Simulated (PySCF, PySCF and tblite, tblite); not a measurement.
**C5H8FN: conformers and averaged spectra**

Which conformers does C5H8FN (`C=N[C@@H]1[C@H](C)[C@H]1F`) populate, and what do their averaged NMR parameters look like?

Programs: PySCF 2.14.0 with density-fitted response routines of our own, and tblite 0.8.0. All values are computed, except where a source is named. Atoms count from 0 throughout.

### 1 The molecule as given

15 atoms, charge 0, multiplicity 1; geometry from: MMFF94s geometry.

Bonds of the start (Å): C0–H7 1.11, C0–H8 1.10, C0–N1 1.31, C2–C3 1.52, C2–C5 1.52, C2–H9 1.08, C3–C4 1.50, C3–C5 1.49, C3–H10 1.08, C4–H11 1.09, C4–H12 1.09, C4–H13 1.09, C5–F6 1.39, C5–H14 1.07, N1–C2 1.46.

### 2 GFN2-xTB relaxation, conformer 1

What the job is given:

```
{"job": {"xc": "GFN2-xTB", "basis": "xTB", "kind": "relax"}, "charge": 0, "multiplicity": 1}
C      1.711500    -1.530200     0.639600
N      0.983000    -1.163200    -0.380200
C      0.779800     0.278400    -0.494600
C     -0.506700     0.878700     0.044000
C     -1.525800     0.037100     0.758700
C     -0.326100     0.732600    -1.429200
F     -0.107500     1.902000    -2.145800
H      2.130300    -0.806000     1.369900
H      1.920800    -2.597500     0.811900
H      1.658400     0.901900    -0.491800
H     -0.454200     1.868300     0.466600
H     -1.228800    -0.132300     1.792100
H     -1.674900    -0.934600     0.284500
H     -2.485500     0.554700     0.753600
H     -0.878600     0.018000    -2.001100
```

Launch:

```sh
> OMP_NUM_THREADS=1 python ens_run.py task.json out
```

The driver reads the study from task.json and runs its stages one after another.

Log:

```text
step      E/eV     max force
  0    -608.84879    3.173
  1    -608.94321    2.437
  2    -608.99283    0.449
  3    -609.00515    0.325
  4    -609.01750    0.381
  5    -609.02522    0.345
  6    -609.03323    0.163
  7    -609.03609    0.142
  8    -609.03856    0.165
  9    -609.04103    0.204
 10    -609.04401    0.198
 11    -609.04706    0.174
 12    -609.05066    0.178
 13    -609.05538    0.210
 14    -609.06143    0.235
 15    -609.06696    0.240
 16    -609.07133    0.185
 17    -609.07580    0.214
 18    -609.08033    0.279
 19    -609.08554    0.273
 20    -609.09081    0.214
 21    -609.09533    0.160
 22    -609.09889    0.126
 23    -609.10224    0.161
 24    -609.10480    0.196
 25    -609.10893    0.274
 26    -609.11246    0.175
 27    -609.11944    0.184
 28    -609.12167    0.155
 29    -609.12582    0.205
 30    -609.12815    0.134
 31    -609.13148    0.152
 32    -609.13582    0.171
 33    -609.13981    0.139
 34    -609.14222    0.186
 35    -609.14410    0.151
 36    -609.14656    0.132
 37    -609.15060    0.192
 38    -609.15404    0.222
 39    -609.15887    0.194
 40    -609.16236    0.135
 41    -609.16513    0.141
 42    -609.16760    0.119
 43    -609.17007    0.109
 44    -609.17196    0.104
 45    -609.17314    0.198
 46    -609.17416    0.095
 47    -609.17521    0.092
 48    -609.17627    0.072
 49    -609.17670    0.053
 50    -609.17714    0.047
 51    -609.17756    0.060
 52    -609.17801    0.064
 53    -609.17837    0.063
 54    -609.17870    0.056
 55    -609.17906    0.047
 56    -609.17945    0.051
 57    -609.17977    0.040
 58    -609.17996    0.044
 59    -609.18008    0.043
 60    -609.18021    0.036
 61    -609.18021    0.036
 62    -609.18027    0.023
 63    -609.18036    0.028
 64    -609.18041    0.023
 65    -609.18054    0.032
 66    -609.18060    0.027
 67    -609.18067    0.024
 68    -609.18074    0.029
 69    -609.18083    0.028
 70    -609.18093    0.025
 71    -609.18103    0.027
 72    -609.18114    0.030
 73    -609.18125    0.036
 74    -609.18138    0.030
 75    -609.18153    0.032
 76    -609.18168    0.032
 77    -609.18183    0.030
 78    -609.18197    0.028
 79    -609.18209    0.025
 80    -609.18218    0.024
 81    -609.18226    0.020
 82    -609.18233    0.026
 83    -609.18241    0.026
 84    -609.18246    0.018
 85    -609.18250    0.015
 86    -609.18254    0.013
 87    -609.18257    0.017
 88    -609.18261    0.020
 89    -609.18266    0.020
 90    -609.18271    0.017
 91    -609.18276    0.021
 92    -609.18282    0.021
 93    -609.18286    0.013
 94    -609.18289    0.011
 95    -609.18291    0.010
 96    -609.18294    0.015
 97    -609.18297    0.012
 98    -609.18299    0.010
 99    -609.18301    0.010
100    -609.18303    0.010
101    -609.18304    0.008
102    -609.18305    0.007
103    -609.18305    0.006
104    -609.18306    0.007
105    -609.18306    0.008
106    -609.18307    0.006
107    -609.18307    0.006
108    -609.18308    0.008
109    -609.18309    0.008
110    -609.18309    0.006
111    -609.18310    0.007
112    -609.18310    0.006
113    -609.18311    0.007
114    -609.18312    0.008
115    -609.18312    0.005
116    -609.18312    0.005
117    -609.18313    0.005
118    -609.18313    0.006
119    -609.18313    0.006
120    -609.18314    0.004
```

The energy fell by 0.334 eV, and the atoms moved 0.41 Å (root mean square).

### 3 Shieldings, conformer 1: wB97X-D/pcSseg-1 in dimethylsulfoxide

What the job is given:

```
{"job": {"xc": "wB97X-D", "basis": "pcSseg-1", "solvent": "dimethylsulfoxide", "kind": "nmr", "pop": true}, "charge": 0, "multiplicity": 1}
C      1.928538    -1.570769     0.437075
N      0.828757    -1.089926     0.071812
C      0.702391     0.277021    -0.199901
C     -0.638915     0.935580     0.088222
C     -1.748968     0.143671     0.727353
C     -0.241943     0.652899    -1.316617
F      0.119544     1.691188    -2.120880
H      2.846715    -0.988506     0.566170
H      1.981069    -2.629650     0.637501
H      1.592779     0.900703    -0.089143
H     -0.578072     1.972592     0.395704
H     -1.661023     0.182470     1.810921
H     -1.692020    -0.894327     0.413491
H     -2.716279     0.553231     0.442891
H     -0.726986    -0.128188    -1.886511
```

Log:

```text
coarse grid: 12544 points
cycle   1  E = -349.6254591640  dE =  1.257e+00  |g| = 5.310e-01  |ddm| = 3.364e+00
cycle   2  E = -349.6326462763  dE = -7.187e-03  |g| = 5.670e-01  |ddm| = 6.860e-01
cycle   3  E = -349.6813631241  dE = -4.872e-02  |g| = 3.992e-02  |ddm| = 3.339e-01
cycle   4  E = -349.6817182000  dE = -3.551e-04  |g| = 1.822e-02  |ddm| = 4.991e-02
cycle   5  E = -349.6817952823  dE = -7.708e-05  |g| = 5.313e-03  |ddm| = 2.225e-02
cycle   6  E = -349.6818034450  dE = -8.163e-06  |g| = 1.419e-03  |ddm| = 6.729e-03
final grid: 121616 points
cycle   7  E = -349.7327311298  dE = -2.022e-04  |g| = 6.033e-03  |ddm| = 5.057e-02
cycle   8  E = -349.7327330828  dE = -1.953e-06  |g| = 6.139e-03  |ddm| = 1.212e-02
cycle   9  E = -349.7327386302  dE = -5.547e-06  |g| = 6.510e-04  |ddm| = 3.981e-03
cycle  10  E = -349.7327387364  dE = -1.063e-07  |g| = 3.308e-04  |ddm| = 1.411e-03
cycle  11  E = -349.7327387644  dE = -2.797e-08  |g| = 8.419e-05  |ddm| = 3.714e-04
cycle  12  E = -349.7327387667  dE = -2.271e-09  |g| = 3.611e-05  |ddm| = 1.624e-04
cycle  13  E = -349.7327387672  dE = -4.989e-10  |g| = 1.011e-05  |ddm| = 7.014e-05
converged SCF energy = -349.7327387672

GIAO shielding tensors (ppm)
atom      isotropic    diamagn.    paramagn.     s11        s22        s33       span
  0 C       25.628     252.642    -227.014    -77.969     31.124    123.729    201.697
  1 N     -120.883     328.742    -449.625   -468.691   -162.314    268.358    737.049
  2 C      132.551     249.841    -117.290     99.150    104.277    194.226     95.076
  3 C      159.504     252.550     -93.046    136.858    150.238    191.416     54.558
  4 C      175.161     245.181     -70.020    164.905    172.051    188.527     23.622
  5 C      100.952     249.079    -148.127     51.459     75.174    176.223    124.763
  6 F      414.319     470.755     -56.436    387.454    405.222    450.281     62.827
  7 H       23.736      29.741      -6.005     20.407     23.723     27.078      6.671
  8 H       24.430      29.175      -4.745     22.988     23.132     27.169      4.181
  9 H       28.408      32.455      -4.046     24.070     27.499     33.656      9.586
 10 H       29.850      31.425      -1.575     24.073     28.257     37.220     13.147
 11 H       30.609      29.121       1.488     25.793     27.867     38.167     12.374
 12 H       30.602      29.876       0.726     25.101     29.774     36.932     11.831
 13 H       30.218      27.914       2.304     25.453     27.960     37.240     11.788
 14 H       27.085      30.934      -3.848     22.055     28.348     30.853      8.798
```

Wall time 21 s (1 thread of Arm Neoverse V2, shared host); peak memory 0.85 GiB.

Key values: HOMO -9.29 eV, LUMO 1.56 eV; dipole 2.08 D.

### 4 Single-point energy, conformer 1: PBE0/def2-SVP in dimethylsulfoxide

The job, as its differences from that of step 3:

```diff
@@ -1,2 +1,2 @@
-{"job": {"xc": "wB97X-D", "basis": "pcSseg-1", "solvent": "dimethylsulfoxide", "kind": "nmr", "pop": true}, "charge": 0, "multiplicity": 1}
+{"job": {"xc": "PBE0", "basis": "def2-SVP", "solvent": "dimethylsulfoxide", "kind": "sp"}, "charge": 0, "multiplicity": 1}
 C      1.928538    -1.570769     0.437075
```

Log:

```text
coarse grid: 12544 points
cycle   1  E = -349.1383408641  dE =  9.572e-01  |g| = 4.940e-01  |ddm| = 4.154e+00
cycle   2  E = -349.1163204008  dE =  2.202e-02  |g| = 6.219e-01  |ddm| = 1.201e+00
cycle   3  E = -349.1857665397  dE = -6.945e-02  |g| = 6.347e-02  |ddm| = 6.935e-01
cycle   4  E = -349.1863976577  dE = -6.311e-04  |g| = 3.396e-02  |ddm| = 7.348e-02
cycle   5  E = -349.1866384671  dE = -2.408e-04  |g| = 9.594e-03  |ddm| = 3.466e-02
cycle   6  E = -349.1866579272  dE = -1.946e-05  |g| = 2.763e-03  |ddm| = 1.249e-02
cycle   7  E = -349.1866595926  dE = -1.665e-06  |g| = 5.985e-04  |ddm| = 3.507e-03
final grid: 121616 points
cycle   8  E = -349.2339123924  dE = -3.293e-05  |g| = 8.306e-03  |ddm| = 3.463e-02
cycle   9  E = -349.2339036558  dE =  8.737e-06  |g| = 1.077e-02  |ddm| = 2.154e-02
cycle  10  E = -349.2339288856  dE = -2.523e-05  |g| = 1.526e-03  |ddm| = 1.306e-02
cycle  11  E = -349.2339293841  dE = -4.985e-07  |g| = 3.046e-04  |ddm| = 1.624e-03
cycle  12  E = -349.2339294018  dE = -1.765e-08  |g| = 1.174e-04  |ddm| = 3.641e-04
cycle  13  E = -349.2339294044  dE = -2.667e-09  |g| = 1.925e-05  |ddm| = 1.223e-04
cycle  14  E = -349.2339294045  dE = -7.503e-11  |g| = 6.846e-06  |ddm| = 2.538e-05
converged SCF energy = -349.2339294045
```

Run time: 7.1 s. Hardware: 1 thread of Arm Neoverse V2, shared host; peak memory 0.59 GiB.

This run: HOMO -7.27 eV, LUMO -0.17 eV; dipole 1.80 D.

### 5 Couplings, conformer 1: B3LYP/pcJ-1+6-31G*

The job, as its differences from that of step 4:

```diff
@@ -1,2 +1,2 @@
-{"job": {"xc": "PBE0", "basis": "def2-SVP", "solvent": "dimethylsulfoxide", "kind": "sp"}, "charge": 0, "multiplicity": 1}
+{"job": {"xc": "B3LYP", "basis": {"default": "6-31G*", "H": "pcJ-1", "F": "pcJ-1"}, "nuclei": ["H", "F", "P", "Si", "B"], "kind": "j"}, "charge": 0, "multiplicity": 1}
 C      1.928538    -1.570769     0.437075
```

Log:

```text
coarse grid: 12544 points
cycle   1  E = -349.8611998832  dE =  9.712e-01  |g| = 5.586e-01  |ddm| = 3.416e+00
cycle   2  E = -349.8109703092  dE =  5.023e-02  |g| = 7.872e-01  |ddm| = 1.011e+00
cycle   3  E = -349.9219899782  dE = -1.110e-01  |g| = 1.124e-01  |ddm| = 6.082e-01
cycle   4  E = -349.9241488218  dE = -2.159e-03  |g| = 5.688e-02  |ddm| = 1.157e-01
cycle   5  E = -349.9248196725  dE = -6.709e-04  |g| = 1.575e-02  |ddm| = 5.184e-02
cycle   6  E = -349.9248714064  dE = -5.173e-05  |g| = 3.401e-03  |ddm| = 1.693e-02
cycle   7  E = -349.9248736270  dE = -2.221e-06  |g| = 1.053e-03  |ddm| = 3.770e-03
final grid: 121616 points
cycle   8  E = -349.8879891339  dE = -6.922e-05  |g| = 8.457e-03  |ddm| = 2.368e-02
cycle   9  E = -349.8879738618  dE =  1.527e-05  |g| = 1.242e-02  |ddm| = 1.734e-02
cycle  10  E = -349.8880043913  dE = -3.053e-05  |g| = 1.706e-03  |ddm| = 1.082e-02
cycle  11  E = -349.8880049712  dE = -5.799e-07  |g| = 4.832e-04  |ddm| = 1.503e-03
cycle  12  E = -349.8880050154  dE = -4.420e-08  |g| = 2.066e-04  |ddm| = 4.963e-04
cycle  13  E = -349.8880050239  dE = -8.506e-09  |g| = 2.668e-05  |ddm| = 1.758e-04
cycle  14  E = -349.8880050240  dE = -1.429e-10  |g| = 9.575e-06  |ddm| = 3.150e-05
converged SCF energy = -349.8880050240

Indirect spin-spin couplings (Hz)
  i      j    bonds     total        FC       PSO       DSO        SD
  6 F    7 H    5     -1.749    -1.148     0.364    -0.525    -0.440
  6 F    8 H    5     -1.283    -1.021     0.781    -1.036    -0.007
  6 F    9 H    3     17.288    15.917     1.938     0.181    -0.748
  6 F   10 H    3     21.707    20.762     1.695     0.074    -0.824
  6 F   11 H    4      5.926     6.414     0.748    -1.358     0.122
  6 F   12 H    4     -0.894    -0.343     0.516    -1.150     0.083
  6 F   13 H    4      1.043     1.192     0.603    -0.697    -0.055
  6 F   14 H    2     68.815    62.760     9.945    -1.273    -2.616
  7 H    8 H    2     16.733    17.551     2.609    -3.426         -
  7 H    9 H    4      0.684     0.186    -1.252     1.750         -
  7 H   10 H    5     -0.379    -0.128     0.473    -0.724         -
  7 H   11 H    6     -0.240    -0.024     0.381    -0.597         -
  7 H   12 H    6     -0.341     0.003     0.631    -0.975         -
  7 H   13 H    6     -0.317     0.048     0.801    -1.166         -
  7 H   14 H    5     -0.345     0.043     0.708    -1.096         -
  8 H    9 H    4     -1.687    -0.918     1.086    -1.855         -
  8 H   10 H    5     -0.430     0.026     0.899    -1.354         -
  8 H   11 H    6     -0.157     0.015     0.299    -0.471         -
  8 H   13 H    6     -0.304     0.009     0.675    -0.988         -
  8 H   14 H    5     -0.193     0.083     0.454    -0.730         -
  9 H   10 H    3     10.590    10.380    -0.108     0.318         -
  9 H   11 H    4     -0.624    -0.304     0.680    -0.999         -
  9 H   12 H    4     -1.097    -0.564     1.168    -1.701         -
  9 H   13 H    4     -0.426     0.082     1.264    -1.772         -
  9 H   14 H    3     -0.045     0.799     1.707    -2.550         -
 10 H   11 H    3      4.373     4.492     0.289    -0.408         -
 10 H   12 H    3     13.067    13.965     1.856    -2.754         -
 10 H   13 H    3      2.502     2.687     0.411    -0.595         -
 10 H   14 H    3      2.448     3.343     1.813    -2.708         -
 11 H   12 H    2    -14.746   -14.283     1.976    -2.439         -
 11 H   13 H    2    -13.906   -13.422     2.173    -2.656         -
 11 H   14 H    4     -1.137    -0.692     1.072    -1.517         -
 12 H   13 H    2    -13.768   -13.272     2.056    -2.553         -
 12 H   14 H    4      0.302    -0.182    -1.031     1.515         -
```

Wall time 25 s (1 thread of Arm Neoverse V2, shared host); peak memory 0.88 GiB.

This run: HOMO -7.02 eV, LUMO -0.34 eV; dipole 1.59 D.

### 6 Averages: properties at wB97X-D/pcSseg-1 in dimethylsulfoxide

What the job is given:

```
{"job": {"study": "conf", "smiles": "C=N[C@@H]1[C@H](C)[C@H]1F", "search": {"seed": 5940, "n_embed": 60, "ff_keep": 14, "window": 3.0, "nmax": 9, "temps": [180, 230, 298.15, 330, 400], "t_ref": 298.15, "order": 0.002}, "level": {"nmr": {"xc": "wB97X-D", "basis": "pcSseg-1", "solvent": "dimethylsulfoxide"}, "sp": {"xc": "PBE0", "basis": "def2-SVP", "solvent": "dimethylsulfoxide"}, "j": {"xc": "B3LYP", "basis": {"default": "6-31G*", "H": "pcJ-1", "F": "pcJ-1"}, "nuclei": ["H", "F", "P", "Si", "B"]}}, "kind": "conf"}, "charge": 0, "multiplicity": 1}
C      1.928538    -1.570769     0.437075
N      0.828757    -1.089926     0.071812
C      0.702391     0.277021    -0.199901
C     -0.638915     0.935580     0.088222
C     -1.748968     0.143671     0.727353
C     -0.241943     0.652899    -1.316617
F      0.119544     1.691188    -2.120880
H      2.846715    -0.988506     0.566170
H      1.981069    -2.629650     0.637501
H      1.592779     0.900703    -0.089143
H     -0.578072     1.972592     0.395704
H     -1.661023     0.182470     1.810921
H     -1.692020    -0.894327     0.413491
H     -2.716279     0.553231     0.442891
H     -0.726986    -0.128188    -1.886511
```

Log:

```text
conformer  sym    E(xTB)   E(DFT)   G(298.15 K)  weight  dipole/D
    1     C1      0.000    0.000    0.000   1.0000    1.798

mean shielding (ppm) by class
class atoms           180 K      230 K   298.15 K      330 K      400 K
  0 C  0             25.628     25.628     25.628     25.628     25.628
  1 N  1           -120.883   -120.883   -120.883   -120.883   -120.883
  2 C  2            132.551    132.551    132.551    132.551    132.551
  3 C  3            159.504    159.504    159.504    159.504    159.504
  4 C  4            175.161    175.161    175.161    175.161    175.161
  5 C  5            100.952    100.952    100.952    100.952    100.952
  6 F  6            414.319    414.319    414.319    414.319    414.319
  7 H  7             23.736     23.736     23.736     23.736     23.736
  8 H  8              24.43      24.43      24.43      24.43      24.43
  9 H  9             28.408     28.408     28.408     28.408     28.408
 10 H  10             29.85      29.85      29.85      29.85      29.85
 11 H  11,12,13      30.476     30.476     30.476     30.476     30.476
 12 H  14            27.085     27.085     27.085     27.085     27.085
```

The search (ETKDG and KDG, MMFF94s, GFN2-xTB) embedded 60 structures, kept 2 distinct ones after the force field and 1 after xTB; 1 was carried on (window 3.0 kcal/mol at the search's own energies). Energies: PBE0/def2-SVP in dimethylsulfoxide with D3(BJ).

Conformer by conformer (298 K):

| no. | group | mirror pair | ΔE xTB | ΔE DFT | ΔG | weight (%) | μ (D) | C0–N1–C2–C3 (°) | A, B, C (GHz) |
| --- | --- | --- | --- | --- | --- | --- | --- | --- | --- |
| 1 | C1 | no | 0.00 | 0.00 | 0.00 | 100.0 | 1.80 | -148 | 3.59, 2.11, 1.45 |

Energies in kcal/mol. ΔG holds xTB vibrations and rotation, symmetry numbers and mirror pairs.

Shifts against references run at the same level ($^{1}$H TMS 31.81, $^{13}$C TMS 188.0 ppm of shielding), by class of atoms, at 298 K:

| atoms | environment | average |
| --- | --- | --- |
| C0 | C=N carbon | 162.4 |
| C5 | three-membered-ring carbon bearing a halogen | 87.0 |
| C2 | three-membered-ring carbon | 55.4 |
| C3 | three-membered-ring carbon | 28.5 |
| C4 | methyl carbon | 12.8 |
| H7 | hydrogen on a C=N carbon | 8.07 |
| H8 | hydrogen on a C=N carbon | 7.38 |
| H14 | hydrogen on a three-membered-ring carbon bearing a halogen | 4.72 |
| H9 | hydrogen on a three-membered-ring carbon | 3.40 |
| H10 | hydrogen on a three-membered-ring carbon | 1.96 |
| H11, H12, H13 | hydrogen on a methyl carbon | 1.33 |
| N1 | imine nitrogen | -120.9 (σ) |
| F6 | fluorine on an sp3 carbon | 414.3 (σ) |

Couplings (Hz, B3LYP/pcJ-1+6-31G*; one pair named for each class), from conformers that hold 100 % of the weight:

| pair | bonds | average |
| --- | --- | --- |
| F6–H14 | 2 | 68.8 |
| H7–H8 | 2 | 16.7 |
| H11–H12 | 2 | -14.1 |
| F6–H10 | 3 | 21.7 |
| F6–H9 | 3 | 17.3 |
| H9–H10 | 3 | 10.6 |
| H10–H11 | 3 | 6.7 |
| H10–H14 | 3 | 2.5 |
| F6–H11 | 4 | 2.0 |
| H8–H9 | 4 | -1.7 |
| H9–H11 | 4 | -0.7 |
| H7–H9 | 4 | 0.7 |

Effective distances for nuclear Overhauser effects, ⟨r⁻⁶⟩^(−1/6) over all pairs of two classes (Å): H7···H8 1.86; H7···H9 2.36; H9···H10 2.47; H10···H11 2.66; H11···H14 2.95; H9···H14 3.11; H10···H14 3.11; H8···H9 3.63.

### 7 Summary of results

```
                                                        quantity                                                 value
                                                      conformers  1; the first in weight is no. 1 (C1), 100 % at 298 K
                                         root-mean-square dipole                                                1.80 D
averaged $^{13}$C shifts (wB97X-D/pcSseg-1 in dimethylsulfoxide)                     162.4, 87.0, 55.4, 28.5, 12.8 ppm
 averaged $^{1}$H shifts (wB97X-D/pcSseg-1 in dimethylsulfoxide)                8.07, 7.38, 4.72, 3.40, 1.96, 1.33 ppm
```

What this shows: The search found one conformer in the window, so the averages are its own values.
